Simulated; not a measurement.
# Lu4Si4O15: the cost of one run

Method: DFT PBEsol, scalar-relativistic, plane waves, PAW.

## (1) The structure to begin with

The cell holds 23 atoms (Lu4O15Si4): a = 6.736 Å, b = 6.822 Å, c = 6.822 Å, α = 80.55°, β = 69.59°, γ = 69.59°.

Structure file:

```
Lu Si O
1.0
    -6.73647    0.00000    0.01048
    -2.38606    4.41024   -4.62549
    -2.38606   -4.41024   -4.62549
Lu Si O
4 4 15
Direct
  0.00000 0.30749 0.69251
  0.50000 0.80749 0.19251
  0.00000 0.69251 0.30749
  0.50000 0.19251 0.80749
  0.48392 0.29461 0.29461
  0.98392 0.79461 0.79461
  0.01608 0.20539 0.20539
  0.51608 0.70539 0.70539
  0.75000 0.25000 0.25000
  0.25000 0.75000 0.75000
  0.47105 0.14187 0.14187
  0.97105 0.64187 0.64187
  0.02895 0.35813 0.35813
  0.52895 0.85813 0.85813
  0.37250 0.54333 0.23812
  0.87250 0.04333 0.73812
  0.12750 0.26188 0.95667
  0.62750 0.76188 0.45667
  0.12750 0.95667 0.26188
  0.62750 0.45667 0.76188
  0.37250 0.23812 0.54333
  0.87250 0.73812 0.04333
  0.98382 0.00417 0.01038
```

The host was relaxed before at PBEsol: a = 6.736 Å, b = 8.820 Å, c = 4.734 Å, α = 90.00°, β = 102.06°, γ = 90.00° (conventional cell), 12.503 Å³/atom.

## (2) Relaxing the first end

File input.yaml:

```yaml
crystal:
  lattice:
    - [-6.7364679782, 0.0, 0.0104824014]
    - [-2.3860553972, 4.4102405817, -4.6254929588]
    - [-2.3860553972, -4.4102405817, -4.6254929588]
  atoms:
    - { symbol: Lu, position: [1.0, 0.3074856207, 0.6925143793] }
    - { symbol: Lu, position: [0.5, 0.8074856207, 0.1925143793] }
    - { symbol: Lu, position: [1.0, 0.6925143793, 0.3074856207] }
    - { symbol: Lu, position: [0.5, 0.1925143793, 0.8074856207] }
    - { symbol: Si, position: [0.483915355, 0.2946110919, 0.2946110919] }
    - { symbol: Si, position: [0.983915355, 0.7946110919, 0.7946110919] }
    - { symbol: Si, position: [0.016084645, 0.2053889081, 0.2053889081] }
    - { symbol: Si, position: [0.516084645, 0.7053889081, 0.7053889081] }
    - { symbol: O, position: [0.75, 0.25, 0.25] }
    - { symbol: O, position: [0.25, 0.75, 0.75] }
    - { symbol: O, position: [0.4710489576, 0.141871544, 0.141871544] }
    - { symbol: O, position: [0.9710489576, 0.641871544, 0.641871544] }
    - { symbol: O, position: [0.0289510424, 0.358128456, 0.358128456] }
    - { symbol: O, position: [0.5289510424, 0.858128456, 0.858128456] }
    - { symbol: O, position: [0.372497749, 0.5433254523, 0.2381219668] }
    - { symbol: O, position: [0.872497749, 0.0433254523, 0.7381219668] }
    - { symbol: O, position: [0.127502251, 0.2618780332, 0.9566745477] }
    - { symbol: O, position: [0.627502251, 0.7618780332, 0.4566745477] }
    - { symbol: O, position: [0.127502251, 0.9566745477, 0.2618780332] }
    - { symbol: O, position: [0.627502251, 0.4566745477, 0.7618780332] }
    - { symbol: O, position: [0.372497749, 0.2381219668, 0.5433254523] }
    - { symbol: O, position: [0.872497749, 0.7381219668, 0.0433254523] }
    - { symbol: O, position: [-0.0161815406, 0.0041743601, 0.0103759651] }
total_charge: -2
basis:
  ecutwfc: 420
  xc_grid: 2
kpoints:
  mp_grid: { grid: [2, 2, 2], shift: [0.5, 0.5, 0.5] }
hamiltonian:
  xc: pbesol
scf:
  occupations: { method: gaussian, width: 0.02 }
output:
  forces: true
  stress: false
  eigenvalues: true
relax:
  adjacent_minimum: "off"
  f_tol: 0.02
  max_steps: 60
```

Launch:

```
$ dft run input.yaml --threads 8 --pin off --max-ram 14336MiB --backend cpu --events-out ev --progress --plain --runs-dir out
```

What time and memory should one allow on 8 threads of Arm Neoverse N1, shared host?

About 92 s, with a peak of 0.99 GiB.
